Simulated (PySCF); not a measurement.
**InBr under other conditions**

How does InBr answer to another spin, charge, distance or environment?

Program: PySCF 2.14.0. Level of theory: each script names its method and basis. These are calculated values, not measurements.

**1. The starting structure**

InBr: 2 atoms, charge 0, spin multiplicity 1.

Bond lengths: In1–Br2 2.255 Å.

**2. Base script**

File input.py:

```python
from pyscf import gto, scf, mp

mol = gto.M(
    atom='In 0 0 0; Br 0 0 2.255',
    basis='lanl2dz',
    ecp={'In': 'lanl2dz', 'Br': 'lanl2dz'},
    charge=0,
    spin=0,
    verbose=4,
)
mf = scf.RHF(mol)
mf.kernel()
mp.MP2(mf).kernel()
mf.dip_moment()
print('orbital energies (hartree):', mf.mo_energy[..., max(0, mol.nelec[1]-3):mol.nelec[0]+3].round(4))
```

Run with:

```
$ OMP_NUM_THREADS=1 python input.py
```

Its log is not repeated here.

Base result: E(SCF) = -14.774234 Eh, 8 cycles, E(MP2) − E(SCF) = -0.04389 Eh, μ = 2.42 D (of the SCF density).

The bond length is a typed value, not an optimised one.

**3. Bond 2.819 Å**

Edit 1 changes bond length: 2.255 Å → 2.819 Å.

input.py, as its differences from that of step 2:

```diff
@@ -3,3 +3,3 @@
 mol = gto.M(
-    atom='In 0 0 0; Br 0 0 2.255',
+    atom='In 0 0 0; Br 0 0 2.819',
     basis='lanl2dz',
```

Run with:

```
$ OMP_NUM_THREADS=1 python input.py
```

What it wrote, cut to the lines that bear on the results:

```text
[lines on the frontier levels of each cycle are left out]
PySCF version 2.14.0

[INPUT] verbose = 4
[INPUT] num. atoms = 2
[INPUT] num. electrons = 10
[INPUT] charge = 0
[INPUT] spin (= nelec alpha-beta = 2S) = 0
[INPUT] symmetry False subgroup None
[INPUT] Mole.unit = angstrom
[INPUT] Symbol           X                Y                Z      unit          X                Y                Z       unit  Magmom
[INPUT]  1 In     0.000000000000   0.000000000000   0.000000000000 AA    0.000000000000   0.000000000000   0.000000000000 Bohr   0.0
[INPUT]  2 Br     0.000000000000   0.000000000000   2.819000000000 AA    0.000000000000   0.000000000000   5.327137945149 Bohr   0.0

nuclear repulsion = 3.94207925836112
number of shells = 8
number of NR pGTOs = 24
number of NR cGTOs = 16
basis = lanl2dz
ecp = {'In': 'lanl2dz', 'Br': 'lanl2dz'}

******** <class 'pyscf.scf.hf.RHF'> ********
method = RHF
initial guess = minao
damping factor = 0
level_shift factor = 0
DIIS = <class 'pyscf.scf.diis.CDIIS'>
diis_start_cycle = 1
diis_space = 8
diis_damp = 0
SCF conv_tol = 1e-09
SCF conv_tol_grad = None
SCF max_cycles = 50
direct_scf = True
direct_scf_tol = 1e-13
Set gradient conv threshold to 3.16228e-05
Initial guess from minao.
init E= 4.91984455339411
cycle= 1 E= -14.7799956540169  delta_E= -19.7  |g|= 0.597  |ddm|= 4.36
cycle= 2 E= -14.8024238665309  delta_E= -0.0224  |g|= 0.0363  |ddm|= 0.332
cycle= 3 E= -14.8032634693572  delta_E= -0.00084  |g|= 0.0107  |ddm|= 0.082
cycle= 4 E= -14.8033561052118  delta_E= -9.26e-05  |g|= 0.00379  |ddm|= 0.019
cycle= 5 E= -14.8033821700765  delta_E= -2.61e-05  |g|= 0.000905  |ddm|= 0.0138
cycle= 6 E= -14.8033839359131  delta_E= -1.77e-06  |g|= 6.29e-05  |ddm|= 0.00409
cycle= 7 E= -14.803383942066  delta_E= -6.15e-09  |g|= 6.93e-06  |ddm|= 0.000279
cycle= 8 E= -14.8033839421  delta_E= -3.4e-11  |g|= 5.93e-07  |ddm|= 2.26e-05
Extra cycle  E= -14.8033839421003  delta_E= -3.59e-13  |g|= 2.03e-07  |ddm|= 1.83e-06
converged SCF energy = -14.8033839421003

******** <class 'pyscf.mp.mp2.RMP2'> ********
nocc = 5, nmo = 16
E(RMP2) = -14.8477282286252  E_corr = -0.0443442865248854
E(SCS-RMP2) = -14.8508578793808  E_corr = -0.0474739372804302
E_corr(same-spin) = -0.00662216140319115
E_corr(oppo-spin) = -0.0377221251216943
Dipole moment(X, Y, Z, Debye):  0.00000,  0.00000, -6.27098
orbital energies (hartree): [-0.3586 -0.3586 -0.3326 -0.0011 -0.0011  0.0639]
```

It took 0.75 s on 1 thread of Arm Neoverse V1, shared host.

This run: E(SCF) = -14.803384 Eh (-0.7932 eV), 8 cycles, E(MP2) − E(SCF) = -0.04434 Eh, μ = 6.27 D (of the SCF density).

On a stretched bond a closed-shell solution can lie well above a spin-broken one, which wasn't sought.

**4. Charge +1 (doublet, UHF)**

Edit 2 changes charge: 0 → 1; spin (2S): 0 → 1; SCF type: RHF → UHF.

File input.py:

```python
from pyscf import gto, scf, mp

mol = gto.M(
    atom='In 0 0 0; Br 0 0 2.255',
    basis='lanl2dz',
    ecp={'In': 'lanl2dz', 'Br': 'lanl2dz'},
    charge=1,
    spin=1,
    verbose=4,
)
mf = scf.UHF(mol)
mf.kernel()
mp.MP2(mf).kernel()
mf.dip_moment()
print('orbital energies (hartree):', [e[max(0, n-3):n+3].round(4) for e, n in zip(mf.mo_energy, mol.nelec)])
```

Run with:

```
$ OMP_NUM_THREADS=1 python input.py
```

What it wrote:

```text
[... 4 set-up lines left out, the same as in an earlier log ...]
[INPUT] num. electrons = 9
[INPUT] charge = 1
[INPUT] spin (= nelec alpha-beta = 2S) = 1
[... 4 set-up lines left out, the same as in an earlier log ...]
[INPUT]  2 Br     0.000000000000   0.000000000000   2.255000000000 AA    0.000000000000   0.000000000000   4.261332410894 Bohr   0.0
[... 1 set-up line left out, the same as in an earlier log ...]
nuclear repulsion = 4.92803611056319
[... 6 set-up lines left out, the same as in an earlier log ...]
******** <class 'pyscf.scf.uhf.UHF'> ********
method = UHF
[... 12 set-up lines left out, the same as in an earlier log ...]
number electrons alpha = 5  beta = 4
[... 1 set-up line left out, the same as in an earlier log ...]
init E= 4.84995108965302
[... the frontier-level lines of each cycle are left out ...]

cycle= 1 E= -14.3757486343086  delta_E= -19.2  |g|= 0.475  |ddm|= 3.01
cycle= 2 E= -14.4659447196551  delta_E= -0.0902  |g|= 0.0888  |ddm|= 0.554
cycle= 3 E= -14.4741865679114  delta_E= -0.00824  |g|= 0.0238  |ddm|= 0.191
cycle= 4 E= -14.4752370983161  delta_E= -0.00105  |g|= 0.00932  |ddm|= 0.0511
cycle= 5 E= -14.4755524263283  delta_E= -0.000315  |g|= 0.00357  |ddm|= 0.0438
cycle= 6 E= -14.4756224754732  delta_E= -7e-05  |g|= 0.0015  |ddm|= 0.0199
cycle= 7 E= -14.4756361494441  delta_E= -1.37e-05  |g|= 0.000282  |ddm|= 0.0119
cycle= 8 E= -14.475636448231  delta_E= -2.99e-07  |g|= 9.99e-05  |ddm|= 0.00123
cycle= 9 E= -14.4756364929567  delta_E= -4.47e-08  |g|= 2.38e-05  |ddm|= 0.000493
cycle= 10 E= -14.4756364944551  delta_E= -1.5e-09  |g|= 4.58e-06  |ddm|= 8.89e-05
cycle= 11 E= -14.475636494504  delta_E= -4.89e-11  |g|= 1.02e-06  |ddm|= 1.83e-05
Extra cycle  E= -14.4756364945064  delta_E= -2.36e-12  |g|= 4.94e-07  |ddm|= 1.96e-06
converged SCF energy = -14.4756364945064  <S^2> = 0.76201155  2S+1 = 2.0119757

******** <class 'pyscf.mp.ump2.UMP2'> ********
nocc = (np.int64(5), np.int64(4)), nmo = (16, 16)
E(UMP2) = -14.5135364685436  E_corr = -0.0378999740372171
E(SCS-UMP2) = -14.5141585722649  E_corr = -0.0385220777585214
E_corr(same-spin) = -0.00802833586862205
E_corr(oppo-spin) = -0.0298716381685951

WARN: System has nonzero charge 1; the dipole moment is origin-dependent.
Location of origin: [0. 0. 0.]

Dipole moment(X, Y, Z, Debye): -0.00000, -0.00000, -0.95773
orbital energies (hartree): [array([-0.645 , -0.645 , -0.608 , -0.2063, -0.2063, -0.0939]), array([-0.7004, -0.6393, -0.6393, -0.2853, -0.1688, -0.1688])]
```

Wall time 0.84 s (1 thread of Arm Neoverse V1, shared host).

This run: E(SCF) = -14.475636 Eh (+8.1253 eV), 11 cycles, E(MP2) − E(SCF) = -0.03790 Eh, ⟨S²⟩ = 0.762.

The dipole of an ion depends on the origin.

**5. Bond 2.526 Å**

Edit 3 changes bond length: 2.255 Å → 2.526 Å.

input.py, as its differences from that of step 2:

```diff
@@ -3,3 +3,3 @@
 mol = gto.M(
-    atom='In 0 0 0; Br 0 0 2.255',
+    atom='In 0 0 0; Br 0 0 2.526',
     basis='lanl2dz',
```

Run with:

```
$ OMP_NUM_THREADS=1 python input.py
```

What it wrote, cut to the lines that bear on the results:

```text
[lines on the frontier levels of each cycle are left out]
[... 11 set-up lines left out, the same as in an earlier log ...]
[INPUT]  2 Br     0.000000000000   0.000000000000   2.526000000000 AA    0.000000000000   0.000000000000   4.773448190651 Bohr   0.0
[... 1 set-up line left out, the same as in an earlier log ...]
nuclear repulsion = 4.39933548270784
[... 22 set-up lines left out, the same as in an earlier log ...]
init E= 4.89722612282036
cycle= 1 E= -14.7719031397639  delta_E= -19.7  |g|= 0.609  |ddm|= 4.37
cycle= 2 E= -14.8022146016631  delta_E= -0.0303  |g|= 0.0535  |ddm|= 0.434
cycle= 3 E= -14.8035457578915  delta_E= -0.00133  |g|= 0.0132  |ddm|= 0.116
cycle= 4 E= -14.8036597697726  delta_E= -0.000114  |g|= 0.0031  |ddm|= 0.0216
cycle= 5 E= -14.803673538565  delta_E= -1.38e-05  |g|= 0.000616  |ddm|= 0.0118
cycle= 6 E= -14.8036742000993  delta_E= -6.62e-07  |g|= 7.03e-05  |ddm|= 0.00247
cycle= 7 E= -14.8036742071226  delta_E= -7.02e-09  |g|= 8.49e-06  |ddm|= 0.000328
cycle= 8 E= -14.8036742071995  delta_E= -7.69e-11  |g|= 7.16e-07  |ddm|= 4.06e-05
Extra cycle  E= -14.8036742072001  delta_E= -6.08e-13  |g|= 2.28e-07  |ddm|= 2.57e-06
converged SCF energy = -14.8036742072001

******** <class 'pyscf.mp.mp2.RMP2'> ********
nocc = 5, nmo = 16
E(RMP2) = -14.84795304242  E_corr = -0.0442788352198256
E(SCS-RMP2) = -14.8507928040412  E_corr = -0.0471185968410475
E_corr(same-spin) = -0.00694154471854989
E_corr(oppo-spin) = -0.0373372905012757
Dipole moment(X, Y, Z, Debye): -0.00000, -0.00000, -4.25445
orbital energies (hartree): [-0.3877 -0.3877 -0.3268  0.0124  0.0124  0.0901]
```

It took 0.79 s on 1 thread of Arm Neoverse V1, shared host.

Result: E(SCF) = -14.803674 Eh (-0.8011 eV), 8 cycles, E(MP2) − E(SCF) = -0.04428 Eh, μ = 4.25 D (of the SCF density).

**6. Quintet (UHF)**

Edit 4 changes spin (2S): 0 → 4; SCF type: RHF → UHF.

File input.py:

```python
from pyscf import gto, scf, mp

mol = gto.M(
    atom='In 0 0 0; Br 0 0 2.255',
    basis='lanl2dz',
    ecp={'In': 'lanl2dz', 'Br': 'lanl2dz'},
    charge=0,
    spin=4,
    verbose=4,
)
mf = scf.UHF(mol)
mf.kernel()
mp.MP2(mf).kernel()
mf.dip_moment()
print('orbital energies (hartree):', [e[max(0, n-3):n+3].round(4) for e, n in zip(mf.mo_energy, mol.nelec)])
```

Run with:

```
$ OMP_NUM_THREADS=1 python input.py
```

What it wrote:

```text
[... 6 set-up lines left out, the same as in an earlier log ...]
[INPUT] spin (= nelec alpha-beta = 2S) = 4
[... 27 set-up lines left out, the same as in an earlier log ...]
number electrons alpha = 7  beta = 3
[... 1 set-up line left out, the same as in an earlier log ...]
init E= 4.84995108965302
[... the frontier-level lines of each cycle are left out ...]

cycle= 1 E= -14.2103433263092  delta_E= -19.1  |g|= 0.585  |ddm|= 3.41

cycle= 2 E= -14.4958613127302  delta_E= -0.286  |g|= 0.11  |ddm|= 1.18
cycle= 3 E= -14.5191439320027  delta_E= -0.0233  |g|= 0.04  |ddm|= 0.335
cycle= 4 E= -14.5240549408586  delta_E= -0.00491  |g|= 0.0133  |ddm|= 0.175
cycle= 5 E= -14.524561511296  delta_E= -0.000507  |g|= 0.00286  |ddm|= 0.0617
cycle= 6 E= -14.5245768281942  delta_E= -1.53e-05  |g|= 0.000328  |ddm|= 0.00812
cycle= 7 E= -14.5245770379165  delta_E= -2.1e-07  |g|= 5.09e-05  |ddm|= 0.00101
cycle= 8 E= -14.5245770434956  delta_E= -5.58e-09  |g|= 9.62e-06  |ddm|= 0.00023
cycle= 9 E= -14.5245770437001  delta_E= -2.04e-10  |g|= 1.46e-06  |ddm|= 4.61e-05
Extra cycle  E= -14.5245770437037  delta_E= -3.66e-12  |g|= 5.1e-07  |ddm|= 3.83e-06
converged SCF energy = -14.5245770437037  <S^2> = 6.0011202  2S+1 = 5.000448

******** <class 'pyscf.mp.ump2.UMP2'> ********
nocc = (np.int64(7), np.int64(3)), nmo = (16, 16)
E(UMP2) = -14.5416468074841  E_corr = -0.0170697637803239
E(SCS-UMP2) = -14.5417977910267  E_corr = -0.0172207473229039
E_corr(same-spin) = -0.00376496447709777
E_corr(oppo-spin) = -0.0133047993032261
Dipole moment(X, Y, Z, Debye):  0.00000, -0.00000,  3.83597
orbital energies (hartree): [array([-0.4143, -0.2233, -0.2163,  0.074 ,  0.2364,  0.2411]), array([-1.0363, -0.5659, -0.5159, -0.1423,  0.0143,  0.1023])]
```

Wall time 0.86 s (1 thread of Arm Neoverse V1, shared host).

Outcome: E(SCF) = -14.524577 Eh (+6.7935 eV), 9 cycles, E(MP2) − E(SCF) = -0.01707 Eh, ⟨S²⟩ = 6.001, μ = 3.84 D (reversed against the base) (of the SCF density).

This is not the lowest spin state: the same input with spin=0 ends 6.79 eV lower.

**7. Side by side**

```tsv
run	E(SCF) (hartree)	from base (eV)	cycles	gap, α spin (eV)	dipole (D)	after the SCF
base	-14.774234	0	8	9.20	2.42	MP2 correlation -1.194 eV
bond 2.819 Å	-14.803384	-0.7932	8	9.02	6.27	MP2 correlation -1.207 eV
charge +1 (doublet, UHF)	-14.475636	+8.1253	11	10.93	n/a	MP2 correlation -1.031 eV
bond 2.526 Å	-14.803674	-0.8011	8	9.23	4.25	MP2 correlation -1.205 eV
quintet (UHF)	-14.524577	+6.7935	9	7.90	3.84	MP2 correlation -0.464 eV
```

**Reading.** Of the runs whose energies can be compared, “quintet (UHF)” moves the SCF energy most (+6.794 eV). At the SCF level, going to the doublet with one electron fewer costs 8.13 eV at fixed geometry, against 8.50 eV for the negative of the highest filled level. The quintet solution found lies 6.79 eV above the base singlet at this geometry and level.
